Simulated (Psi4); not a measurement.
# C2H6AlN (SMILES CC#[N+][AlH3-]) at CCSD(T)/6-31G(d) (spherical functions)

Aim: the energy change on altering one bond length of C2H6AlN at CCSD(T)/6-31G* (spherical functions), from 2 runs. 

Program for the calculation: Psi4 1.11.

7 further runs of the same task are left out: 6 that didn't finish, 1 set aside as unsound or not needed.

### Step 1. The structure to begin with

The species is C2H6AlN (10 atoms), meant as a singlet with charge 0. SMILES: `CC#[N+][AlH3-]`. The shape is that of a PBE0-D4/def2-TZVP optimisation.

Bond lengths: C1–C2 1.442 Å, C2–N3 1.143 Å, N3–Al4 2.024 Å, C1–H5 1.091 Å, C1–H6 1.091 Å, C1–H7 1.091 Å, Al4–H8 1.600 Å, Al4–H9 1.600 Å, Al4–H10 1.600 Å. Some angles: C1–C2–N3 180.0°, C2–N3–Al4 179.8°, C2–C1–H5 109.6°, C2–C1–H6 109.7°, C2–C1–H7 109.6°, N3–Al4–H8 99.2°, N3–Al4–H9 99.2°, N3–Al4–H10 99.2°, H5–C1–H6 109.3°, H5–C1–H7 109.3°.

### Step 2. A single-point energy at CCSD(T)/6-31G(d) (spherical functions)

job.py

```python
import psi4

psi4.set_memory(1600000000)
psi4.set_num_threads(1)
psi4.set_output_file('c2h6aln.out', False)

geom = psi4.geometry("""
C     -0.999500     1.544300    -1.216600
C     -0.344500     0.533500    -0.424400
N      0.175300    -0.267700     0.204000
Al     1.099600    -1.682300     1.317900
H     -1.498900     2.258500    -0.560000
H     -1.738400     1.077100    -1.869700
H     -0.261100     2.069000    -1.825000
H      0.538100    -2.991100     0.588600
H      0.491000    -1.317100     2.752000
H      2.621300    -1.275300     1.036200
symmetry c1
no_reorient
no_com
""")

options = {'basis': '6-31G*', 'reference': 'rhf', 'puream': True, 'e_convergence': 1e-09, 'd_convergence': 1e-08, 'scf_type': 'pk', 'num_frozen_docc': 8}
psi4.set_options(options)

result, w = psi4.energy('ccsd(t)', return_wfn=True)
print(f'ccsd(t) energy: {result:.10f} Eh')
for k, v in sorted(psi4.core.scalar_variables().items()):
    print(f'{k:45s} {v:18.10f}')
```

Command:

```
$ python job.py
```

c2h6aln.out:

```text
[...]
  Running in c1 symmetry.
[...]
  Nuclear repulsion =  131.584283528494694
[...]
  Multiplicity = 1
[...]
  Nalpha       = 19
  Nbeta        = 19
[...]
    Number of basis functions: 72
[...]
   @RHF iter   1:  -375.46634972512504   -1.19379e+00   5.55975e-03 DIIS/ADIIS
[...]
   @RHF iter  11:  -375.56977623703239   -8.52651e-13   1.90137e-09 DIIS
[...]
    Orbital Energies [Eh]
    ---------------------
    Doubly Occupied:
       1A    -58.403327     2A    -15.650941     3A    -11.367030
       4A    -11.323154     5A     -4.829058     6A     -3.144540
       7A     -3.141682     8A     -3.141681     9A     -1.305968
      10A     -1.095675    11A     -0.768794    12A     -0.698680
      13A     -0.677114    14A     -0.677088    15A     -0.541356
      16A     -0.541352    17A     -0.481421    18A     -0.372253
      19A     -0.372228
[...]
  @RHF Final Energy:  -375.56977623703239
   => Energetics <=
    Nuclear Repulsion Energy =            131.5842835284946943
    One-Electron Energy =                -777.2414310922565619
    Two-Electron Energy =                 270.0873713267295102
    Total Energy =                       -375.5697762370323858
[...]
 Multipole Moments:
 ------------------------------------------------------------------------------------
     Multipole            Electronic (a.u.)      Nuclear  (a.u.)        Total (a.u.)
 ------------------------------------------------------------------------------------
 L = 1.  Multiply by 2.5417464519 to convert [e a0] to [Debye]
 Dipole X            :        -15.9623570           14.3806268           -1.5817302
 Dipole Y            :         24.0785171          -21.6485135            2.4300036
 Dipole Z            :        -18.6084384           16.6991318           -1.9093066
 Magnitude           :                                                    3.4716336
[...]
      * MP2 total energy                      = -376.032403065504354
[...]
      * CCSD total energy                     = -376.070051312941359
[...]
      * CCSD(T) total energy                  = -376.087070618317625
```

Standard output:

```text
ccsd(t) energy: -376.0870706183 Eh
(T) CORRECTION ENERGY                              -0.0170193054
CC D1 DIAGNOSTIC                                    0.0333176587
CC D2 DIAGNOSTIC                                    0.1704415559
CC NEW D1 DIAGNOSTIC                                0.0333176587
CC T1 DIAGNOSTIC                                    0.0135826945
CCSD CORRELATION ENERGY                            -0.5002750759
CCSD DOUBLES ENERGY                                -0.5002750759
CCSD ITERATIONS                                    17.0000000000
CCSD OPPOSITE-SPIN CORRELATION ENERGY              -0.4047026413
CCSD SAME-SPIN CORRELATION ENERGY                  -0.0955724346
CCSD SINGLES ENERGY                                 0.0000000000
CCSD TOTAL ENERGY                                -376.0700513129
CCSD(T) CORRELATION ENERGY                         -0.5172943813
CCSD(T) TOTAL ENERGY                             -376.0870706183
CURRENT CORRELATION ENERGY                         -0.5172943813
CURRENT ENERGY                                   -376.0870706183
CURRENT REFERENCE ENERGY                         -375.5697762370
DD SOLVATION ENERGY                                 0.0000000000
HF KINETIC ENERGY                                 375.5211683264
HF POTENTIAL ENERGY                              -751.0909445634
HF TOTAL ENERGY                                  -375.5697762370
HF VIRIAL RATIO                                     2.0001294412
MP2 CORRELATION ENERGY                             -0.4626268285
MP2 DOUBLES ENERGY                                 -0.4626268285
MP2 OPPOSITE-SPIN CORRELATION ENERGY               -0.3541001203
MP2 SAME-SPIN CORRELATION ENERGY                   -0.1085267082
MP2 SINGLES ENERGY                                 -0.0000000000
MP2 TOTAL ENERGY                                 -376.0324030655
NUCLEAR REPULSION ENERGY                          131.5842835285
ONE-ELECTRON ENERGY                              -777.2414310923
PCM POLARIZATION ENERGY                             0.0000000000
PE ENERGY                                           0.0000000000
SCF ITERATION ENERGY                             -375.5697762370
SCF ITERATIONS                                     11.0000000000
SCF TOTAL ENERGY                                 -375.5697762370
TWO-ELECTRON ENERGY                               270.0873713267
```

Wall time 19 s (1 thread of Intel Xeon Platinum 8259CL at 2.50GHz (Skylake/Cascade Lake), shared host); peak memory 0.38 GiB.

### Step 3. The distorted shape at the same level

run.py

```python
import numpy as np
from ase.calculators.psi4 import Psi4
from ase import Atoms

mol = Atoms(['C', 'C', 'N', 'Al', 'H', 'H', 'H', 'H', 'H', 'H'], positions=[
    [-1.110281, 1.465580, -1.125322],
    [-0.455281, 0.454780, -0.333122],
    [0.064519, -0.346420, 0.295278],
    [0.988819, -1.761020, 1.409178],
    [-1.609681, 2.179780, -0.468722],
    [-1.849181, 0.998380, -1.778422],
    [-0.261100, 2.069000, -1.825000],
    [0.427319, -3.069820, 0.679878],
    [0.380219, -1.395820, 2.843278],
    [2.510519, -1.354020, 1.127478],
])
calc = Psi4(atoms=mol, method='ccsd(t)', basis='6-31G*', memory='1600MB', num_threads=1, charge=0, multiplicity=1, label='calc', reference='rhf')
calc.psi4.set_options({'puream': True, 'e_convergence': 1e-09, 'd_convergence': 1e-08, 'scf_type': 'pk', 'num_frozen_docc': 8})
mol.calc = calc

print(f'energy: {mol.get_potential_energy():.6f} eV')
```

Command:

```
$ python run.py
```

calc.dat:

```text
[...]
  Running in c1 symmetry.
[...]
  Nuclear repulsion =  131.009592753373170
[...]
  Multiplicity = 1
[...]
  Nalpha       = 19
  Nbeta        = 19
[...]
    Number of basis functions: 72
[...]
   @RHF iter   1:  -375.44961836160621   -1.27169e+00   5.53461e-03 DIIS/ADIIS
[...]
   @RHF iter  12:  -375.55479803035905   -7.56017e-12   3.50470e-09 DIIS
[...]
    Orbital Energies [Eh]
    ---------------------
    Doubly Occupied:
       1A    -58.403361     2A    -15.651175     3A    -11.367734
       4A    -11.339121     5A     -4.829091     6A     -3.144574
       7A     -3.141715     8A     -3.141714     9A     -1.306031
      10A     -1.085155    11A     -0.764815    12A     -0.698077
      13A     -0.678249    14A     -0.646294    15A     -0.541699
      16A     -0.533496    17A     -0.481456    18A     -0.372276
      19A     -0.372195
[...]
  @RHF Final Energy:  -375.55479803035905
   => Energetics <=
    Nuclear Repulsion Energy =            131.0095927533731697
    One-Electron Energy =                -776.1323252121367204
    Two-Electron Energy =                 269.5679344284044419
    Total Energy =                       -375.5547980303590521
[...]
 Multipole Moments:
 ------------------------------------------------------------------------------------
     Multipole            Electronic (a.u.)      Nuclear  (a.u.)        Total (a.u.)
 ------------------------------------------------------------------------------------
 L = 1.  Multiply by 2.5417464519 to convert [e a0] to [Debye]
 Dipole X            :          0.2678987           -1.8486092           -1.5807105
 Dipole Y            :         -0.6451123            3.0735170            2.4284047
 Dipole Z            :          0.5254826           -2.4334439           -1.9079613
 Magnitude           :                                                    3.4693099
[...]
      * MP2 total energy                      = -376.019681127425883
[...]
      * CCSD total energy                     = -376.058039795462093
[...]
      * CCSD(T) total energy                  = -376.075403369250296
```

The script printed:

```text
energy: -10233.532975 eV
```

Run time: 20 s. Hardware: 1 thread of Intel Xeon Platinum 8259CL at 2.50GHz (Skylake/Cascade Lake), shared host; peak memory 0.38 GiB.

### Step 4. What came out

Level: CCSD(T)/6-31G* (spherical functions), 8 core orbitals frozen.

| quantity | value |
| --- | --- |
| first shape: total energy | -376.08707 Eh |
| first shape: HOMO energy (Hartree–Fock orbitals) | -10.13 eV |
| first shape: LUMO energy (Hartree–Fock orbitals) | 3.59 eV |
| first shape: HOMO–LUMO gap (Hartree–Fock orbitals) | 13.72 eV |
| first shape: correlation energy (8 core orbitals frozen) | -517.3 mEh |
| first shape: (T) correction | -17.02 mEh |
| first shape: T1 diagnostic | 0.014 |
| distorted shape: total energy | -376.07540 Eh |
| distorted shape: HOMO energy (Hartree–Fock orbitals) | -10.13 eV |
| distorted shape: LUMO energy (Hartree–Fock orbitals) | 3.14 eV |
| distorted shape: HOMO–LUMO gap (Hartree–Fock orbitals) | 13.27 eV |
| distorted shape: correlation energy (8 core orbitals frozen) | -520.6 mEh |
| distorted shape: (T) correction | -17.36 mEh |
| distorted shape: T1 diagnostic | 0.014 |
| energy change with the C1–H7 bond stretched from 1.091 to 1.255 Å | 0.317 eV |

In words: With the C1–H7 bond stretched from 1.091 to 1.255 Å the energy rises by 0.32 eV (7.3 kcal/mol). The first shape isn't relaxed at this level, so the change isn't measured from a minimum. The triples (first shape) make up 3.3 % of the correlation energy. The triples (distorted shape) make up 3.3 % of the correlation energy.
